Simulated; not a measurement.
# Sn2SeS (ordered alloy on rocksalt lattice): Wannier functions and tight-binding models, part 4 of 4

Where do the localised orbitals of Sn2SeS (ordered alloy on rocksalt lattice) sit, how far are they spread, and how do the settings change that? Plan: PBE, anion s p, 6×6×6; PBE, anion s p, 4×4×4; PBE, anion p, 6×6×6; PBE, all s p, disentangled, 6×6×6; r2SCAN, anion s p, 6×6×6; r2SCAN, all s p, disentangled, 6×6×6; r2SCAN, anion p, 6×6×6 (level, trial orbitals, Wannier mesh).

Plane waves, PAW; no spin-orbit coupling unless a run is so named. The steps go on from the part before.

## 8. r2SCAN, anion p, 6×6×6

Input file input.yaml:

```yaml
crystal:
  lattice:
    - [2.0901542605, 1.206751125, 6.8119167978]
    - [-2.0901542605, 1.206751125, 6.8119167978]
    - [0.0, -2.41350225, 6.8119167978]
  atoms:
    - { symbol: S, position: [1.0, 0.0, 0.0] }
    - { symbol: Se, position: [0.5, 0.5, 0.5] }
    - { symbol: Sn, position: [0.2533390305, 0.2533390305, 0.2533390305] }
    - { symbol: Sn, position: [0.7466609695, 0.7466609695, 0.7466609695] }
kpoints:
  mp_grid: { grid: [6, 6, 6] }
  band_path:
    path:
      - [[0.0, 0.0, 0.0], [0.5, 0.5, 0.5], [0.8124112226092, 0.1875887773908, 0.5]]
      - [[0.5, -0.1875887773908, 0.1875887773908], [0.5, -1.692070913225e-16, -1.919159472877e-16], [0.0, 0.0, 0.0], [0.3437943886954, -0.3437943886954, 3.131360016649e-18]]
      - [[0.6562056113046, -3.791991936279e-17, 0.3437943886954], [0.5, 9.014601695994e-17, 0.5], [0.0, 0.0, 0.0]]
    npoints: 10
hamiltonian:
  xc: r2scan
scf:
  occupations: { method: fermi_dirac, width: 0.02 }
  n_extra_bands: 6
output:
  forces: false
  stress: false
  eigenvalues: true
  wannier:
    kmesh: [6, 6, 6]
    projections: [{ species: S, l: p, shell: 3 }, { species: Se, l: p, shell: 4 }]
    minimise: true
    write_hr: true
    conv_tol: 1.0e-08
    max_iter: 3000
```

The run is started by

```console
$ dft run input.yaml --threads 4 --pin off --max-ram 3686MiB --backend cpu --events-out ev --progress --plain --runs-dir out
```

What it wrote:

```text
Warning: RAYON_NUM_THREADS=4 ignored (pool sized by the plan → 4); use --threads N
basis.fft_grid_basis auto: the FFT boxes are laid along the combinations [[1, 0, -1], [0, 1, -1], [0, 0, 1]] of the cell's own vectors, 4.180, 4.180 and 7.227 Å long. The dense box has 32×32×54 points. Along the cell's own vectors, as sized, it would have 54×54×54, 2.85 times as many. Of the 12 symmetry operations that the crystal satisfies within crystal.symmetry.tolerance (time reversal apart; of a slab, those that keep its plane) the dense box along the cell's own vectors carries 12, and the one as laid loses 8 of those. basis.fft_grid_basis: typed keeps the cell's own vectors: state it where this run's energies or levels are differenced outside the engine with another run's, or held beside a run that keeps those vectors.
scf.n_extra_bands = 6 over 25 filled bands (N_el = 50.0): the run solves 31 bands
Engine: dft, aarch64-unknown-linux-gnu
Pseudopotentials: kind: paw
Pseudopotential: S, paw, valence charge 6, recommended cutoff 500 eV (meta_gga), S.paw
Pseudopotential: Se, paw, valence charge 16, recommended cutoff 500 eV (meta_gga), Se.paw
Pseudopotential: Sn, paw, valence charge 14, recommended cutoff 500 eV (meta_gga), Sn.paw
Functional definition: r2SCAN
  parameter k0 = 0.174
  parameter k1 = 0.065
  parameter a1 = 4.9479
  exchange = r2scan_x(k0 = k0, k1 = k1, a1 = a1)
  correlation = r2scan_c
Crystal: 4 atoms, lattice volume = 103.090 Å³
Basis set: ecut = 500 eV, 2647 PW (Γ), FFT grids on a1−a3, a2−a3, a3, exchange–correlation on 128×128×216 points (64 copies of the dense FFT grid, shifted against one another)
Bands: 31, of which v1, the nominal top of the filled ones, is band 25 counted from 1 (24 counted from 0)
Symmetry: 12 space group operations
Space group: R-3m (ITA 166), of the structure as read, at distance tolerance 4.7e-5 Å
k-points: 32 of 216
Non-local potential: S, projectors of the file, l = 0: 2, l = 1: 2, l = 2: 2
Non-local potential: Se, projectors of the file, l = 0: 2, l = 1: 2, l = 2: 3, l = 3: 1
Non-local potential: Sn, projectors of the file, l = 0: 2, l = 1: 2, l = 2: 2, l = 3: 2
PAW form: soft (Blöchl's): semilocal exchange-correlation on the pseudo side does not see the compensation charge
PAW frozen core: S, regenerated for the run's functional (the file was generated under x = pbe(κ = 0.804, μ = 0.2195149727645171), c = pbe(β = 0.06672455060314922))
PAW frozen core: Se, regenerated for the run's functional (the file was generated under x = pbe(κ = 0.804, μ = 0.2195149727645171), c = pbe(β = 0.06672455060314922))
PAW frozen core: Sn, regenerated for the run's functional (the file was generated under x = pbe(κ = 0.804, μ = 0.2195149727645171), c = pbe(β = 0.06672455060314922))
PAW one-centre angular grid: S, 302 points (default); XC on 160 Gauss nodes
PAW one-centre angular grid: Se, 590 points (default); XC on 160 Gauss nodes
PAW one-centre angular grid: Sn, 590 points (default); XC on 249 of its mesh's 2787 points in the sphere
Initial density: superposition of atomic densities (neutral atoms: chi_scale 0, normalization atom), corrected by the library's trained network
Initial wavefunctions: pseudopotential atomic-orbital guess
Functional: x = r2scan, c = r2scan; τ floored in thin density (d = 2e-4 eV/Å³)
SCF iter   1: F=—  HF=-18462.804040 eV  |F-HF|=—  |Δ(HF+E_count)|=         —  Δρ=4.49e-3  dr2=1.77e-2  dr2_τ=3.60e-3  ethr=1.77e-3  ⟨swp⟩=8.0  Hψ=4557  notcnv=0
preconditioner: auto → Resta (q_TF=auto, 2.418 Å⁻¹)  ε∞=2.8  [insulator: Δε(μ)=0.519 eV  Ē_g=17.467 eV  σ=0.020 eV  W_gap=1.00  n_scr=28 (ndim 8)  ℏωp=23.1 eV  f_vac=0.003  D(μ)=0.00/eV (n_scr^D=0)  ε∞_Penn≈2.8]
SCF iter   2: F=—  HF=-18462.823565 eV  |F-HF|=—  |Δ(HF+E_count)|=   1.95e-2  Δρ=2.21e-3  dr2=5.04e-3  dr2_τ=1.58e-4  ethr=3.54e-5  ⟨swp⟩=2.3  Hψ=2206  notcnv=0  defer=43
SCF iter   3: F=—  HF=-18462.823322 eV  |F-HF|=—  |Δ(HF+E_count)|=   2.43e-4  Δρ=9.70e-4  dr2=9.25e-4  dr2_τ=3.74e-5  ethr=1.01e-5  ⟨swp⟩=2.1  Hψ=1297  notcnv=0  defer=43
SCF iter   4: F=—  HF=-18462.823320 eV  |F-HF|=—  |Δ(HF+E_count)|=   2.05e-6  Δρ=2.10e-4  dr2=4.67e-5  dr2_τ=2.86e-6  ethr=1.85e-6  ⟨swp⟩=2.0  Hψ=1126  notcnv=0  defer=43
SCF iter   5: F=—  HF=-18462.823324 eV  |F-HF|=—  |Δ(HF+E_count)|=   4.20e-6  Δρ=6.49e-5  dr2=4.12e-6  dr2_τ=1.60e-7  ethr=9.35e-8  ⟨swp⟩=2.6  Hψ=1534  notcnv=0  defer=43
SCF iter   6: F=—  HF=-18462.823326 eV  |F-HF|=—  |Δ(HF+E_count)|=   1.86e-6  Δρ=1.77e-5  dr2=2.50e-7  dr2_τ=1.12e-8  ethr=8.24e-9  ⟨swp⟩=3.0  Hψ=1649  notcnv=0  defer=43
SCF iter   7: F=-18462.823326 eV  HF=-18462.823326 eV  |F-HF|=1.21e-8  |Δ(HF+E_count)|=   1.73e-7  Δρ=3.68e-6  dr2=1.85e-8  dr2_τ=1.49e-9  ethr=2.00e-10  ⟨swp⟩=7.6  Hψ=3777  notcnv=0
SCF 1 converged in 7 iterations: F = -18462.823326 eV  dr2 = 1.85e-8
NSCF: frozen V_eff on 73 k-points
NSCF: frozen V_eff on 35 k-points
the Wannier pass solved 35 of the 216 points of its mesh, and has the states at the others by symmetry: states obtained by the crystal's operations at points that were solved too leave a residual of 3.41e-13 eV (read by the count's bands and the next), within 8.33e-6 eV
SCF converged after 7 iterations
Free energy (F): -18462.823326 eV
Harris-Foulkes:  -18462.823326 eV  (|F-HF|=1.21e-8)
Internal energy: -18462.823326 eV  (E = F + TS)
E sigma→0 (E₀):  -18462.823326 eV
Entropy (-TS):   -0.000000 eV (-0.000 meV/atom)
Fermi energy:    9.296982 eV
--- Per-component energies (eV) ---
  E_band       = -612.006544
  E_kinetic    = 593.626277
  E_local      = -4589.113781  (includes V_loc(G=0)·N_el)
  E_nonlocal   = -633.785624
  E_hartree    = 2458.481919
  E_xc         = -941.551182
  E_vxc        = -410.912689  (∫ρ·V_xc dr)
  E_paw        = -10844.024654  (= ΣΔE_a)
  E_vpaw       = -511.537518  (= ΣTr[D̂ρ^β])
  E_aug_tail   = -0.000210  (compensation charges beyond the density's cutoff)
  E_vtau       = 22.756255  (kinetic-family band-sum trace: ∫τ·v_τ [+ j·A + Jᵃ·Aᵃ] dr)
  E_ewald      = -4506.052174
  E_core_change = -0.403897  (= ΣΔE_core)
  E_smearing   = -0.000000  (= −TS)
  E_closure    = 0.000000  (closes the sum)
  Σ components = -18462.823326   (vs F -18462.823326, Δ=0.00e0)
--- Band table (eV; the first three rows and the last of 32) ---
  k-point 0: bands = ["-39.7785", "-39.7781", "-39.7781", "-39.7679", "-39.7679", "-13.5954", "-13.5954", "-13.5898", "-13.5898", "-13.5866", "-13.5841", "-13.5819", "-13.5819", "-13.5699", "-13.5699", "-5.7831", "-4.7212", "0.3796", "3.9122", "6.0258", "6.0258", "6.2133", "6.6450", "6.6450", "9.0470", "9.5477", "10.2662", "10.2662", "13.6743", "13.6743", "13.6859"]
  k-point 1: bands = ["-39.7785", "-39.7781", "-39.7781", "-39.7679", "-39.7678", "-13.5991", "-13.5909", "-13.5902", "-13.5866", "-13.5860", "-13.5834", "-13.5814", "-13.5810", "-13.5737", "-13.5708", "-5.5862", "-4.6227", "0.6723", "2.8837", "5.0109", "5.7923", "6.0843", "6.3231", "7.3936", "7.9133", "10.2968", "10.8874", "11.4769", "12.6137", "13.0535", "13.1303"]
  k-point 2: bands = ["-39.7784", "-39.7781", "-39.7781", "-39.7678", "-39.7677", "-13.6062", "-13.5961", "-13.5902", "-13.5851", "-13.5824", "-13.5818", "-13.5769", "-13.5750", "-13.5743", "-13.5718", "-5.0806", "-4.4577", "1.1954", "1.6744", "3.6401", "5.3831", "5.6801", "5.8478", "6.8722", "7.4772", "10.7093", "11.6331", "11.8772", "12.5432", "12.6227", "13.9859"]
  k-point 31: bands = ["-39.7785", "-39.7781", "-39.7781", "-39.7679", "-39.7679", "-13.5915", "-13.5915", "-13.5897", "-13.5897", "-13.5858", "-13.5847", "-13.5805", "-13.5805", "-13.5752", "-13.5752", "-5.3698", "-5.2860", "1.8287", "1.9341", "6.0272", "6.0272", "6.5757", "6.5757", "7.7710", "7.8288", "11.3080", "11.3263", "11.4206", "11.4206", "11.6842", "11.6842"]
Wannier search: line search 1 of at most 3000: gauge-dependent spread (as the search counts it) 0.3707616 Å², largest recent change 1.8e-2 Å² and fall left 1.3e-4 Å² against conv_tol 1.0e-8 Å², 0 stops escaped
```

Wall time 8.6 s (4 threads of Arm Neoverse V2, shared host); peak memory 0.73 GiB.

wannier.win names the bands that the functions span: combinations of 18-25 (counted from 1; 25 are filled). Combinations are drawn from entangled bands, so such a model needn't follow any one band.

The head of wannier.spreads.toml:

```toml
omega_i_ang2 = 20.69583159963041
omega_d_ang2 = 0.0000000000000000011619757252145795
omega_od_ang2 = 0.3341611151974387
omega_total_ang2 = 21.02999271482785
least_projectability = 0.6819072712604805
b_vectors_match_mmn = true
n_iter = 26
converged = true
rejected_fitted_steps = 0
```

The functions (centres in Å, on-site energies from the top of the filled bands):

| n | x | y | z | spread (Å²) | on-site (eV) | nearest atoms | distance (Å) |
| --- | --- | --- | --- | --- | --- | --- | --- |
| 1 | 2.090 | 1.207 | 6.812 | 3.329 | -4.590 | S1 | 0.00 |
| 2 | 2.090 | 1.207 | 6.812 | 3.329 | -4.590 | S1 | 0.00 |
| 3 | 2.090 | 1.207 | 6.812 | 3.329 | -4.590 | S1 | 0.00 |
| 4 | 0.000 | 0.000 | 10.218 | 3.681 | -4.423 | Se2 | 0.00 |
| 5 | 0.000 | 0.000 | 10.218 | 3.681 | -4.423 | Se2 | 0.00 |
| 6 | 0.000 | 0.000 | 10.218 | 3.681 | -4.423 | Se2 | 0.00 |

Along the path each interpolated band stays within 1.62, 1.93, 0.82, 0.24, 0.62, 0.63 eV of the nearest computed level, from the lowest band up.

Misses of an eV or more mean that the model does not follow those bands.

## 9. Comparison

| run | functions | total spread (Å²) | invariant part (Å²) | mean spread (Å²) | largest miss of a band (eV) | time |
| --- | --- | --- | --- | --- | --- | --- |
| PBE, anion s p, 6×6×6 | 8 | 21.950 | 19.212 | 2.744 | 1.71 | 4.5 s |
| PBE, anion s p, 4×4×4 | 8 | 19.477 | 16.700 | 2.435 | 1.58 | 3 s |
| PBE, anion p, 6×6×6 | 6 | 22.163 | 21.760 | 3.694 | 1.96 | 4.2 s |
| PBE, all s p, disentangled, 6×6×6 | 16 | 26.335 | 21.265 | 1.646 | 0.78 | 15 s |
| r2SCAN, anion s p, 6×6×6 | 8 | 20.925 | 18.214 | 2.616 | 1.60 | 9.1 s |
| r2SCAN, all s p, disentangled, 6×6×6 | 16 | 26.346 | 21.264 | 1.647 | 0.80 | 24 s |
| r2SCAN, anion p, 6×6×6 | 6 | 21.030 | 20.696 | 3.505 | 1.93 | 8.6 s |

## 10. What came out

The summary covers parts 1 to 4.

| quantity | value |
| --- | --- |
| total spread, PBE, anion s p, 6×6×6 | 21.95 Å² over 8 functions |
| total spread, PBE, anion s p, 4×4×4 | 19.48 Å² over 8 functions |
| total spread, PBE, anion p, 6×6×6 | 22.16 Å² over 6 functions |
| total spread, PBE, all s p, disentangled, 6×6×6 | 26.34 Å² over 16 functions |
| total spread, r2SCAN, anion s p, 6×6×6 | 20.93 Å² over 8 functions |
| total spread, r2SCAN, all s p, disentangled, 6×6×6 | 26.35 Å² over 16 functions |
| total spread, r2SCAN, anion p, 6×6×6 | 21.03 Å² over 6 functions |
| centres of the first set | 0.54 to 0.57 Å from the nearest atom |

**Reading.** With PBE, anion s p, 6×6×6 the 8 functions move off the atoms, with a mean spread of 2.74 Å²; 88 % of the total is gauge invariant. The total spread goes from 19.48 Å² on 4×4×4 to 21.95 Å² on 6×6×6: finite differences in k understate it on coarse meshes, while the largest miss of a band goes from 1.58 to 1.71 eV. On one set and mesh the functional gives 21.95 (PBE), 20.93 (r2SCAN) Å². The disentangled models miss some band by up to 0.8 eV, which may lie outside their frozen windows.
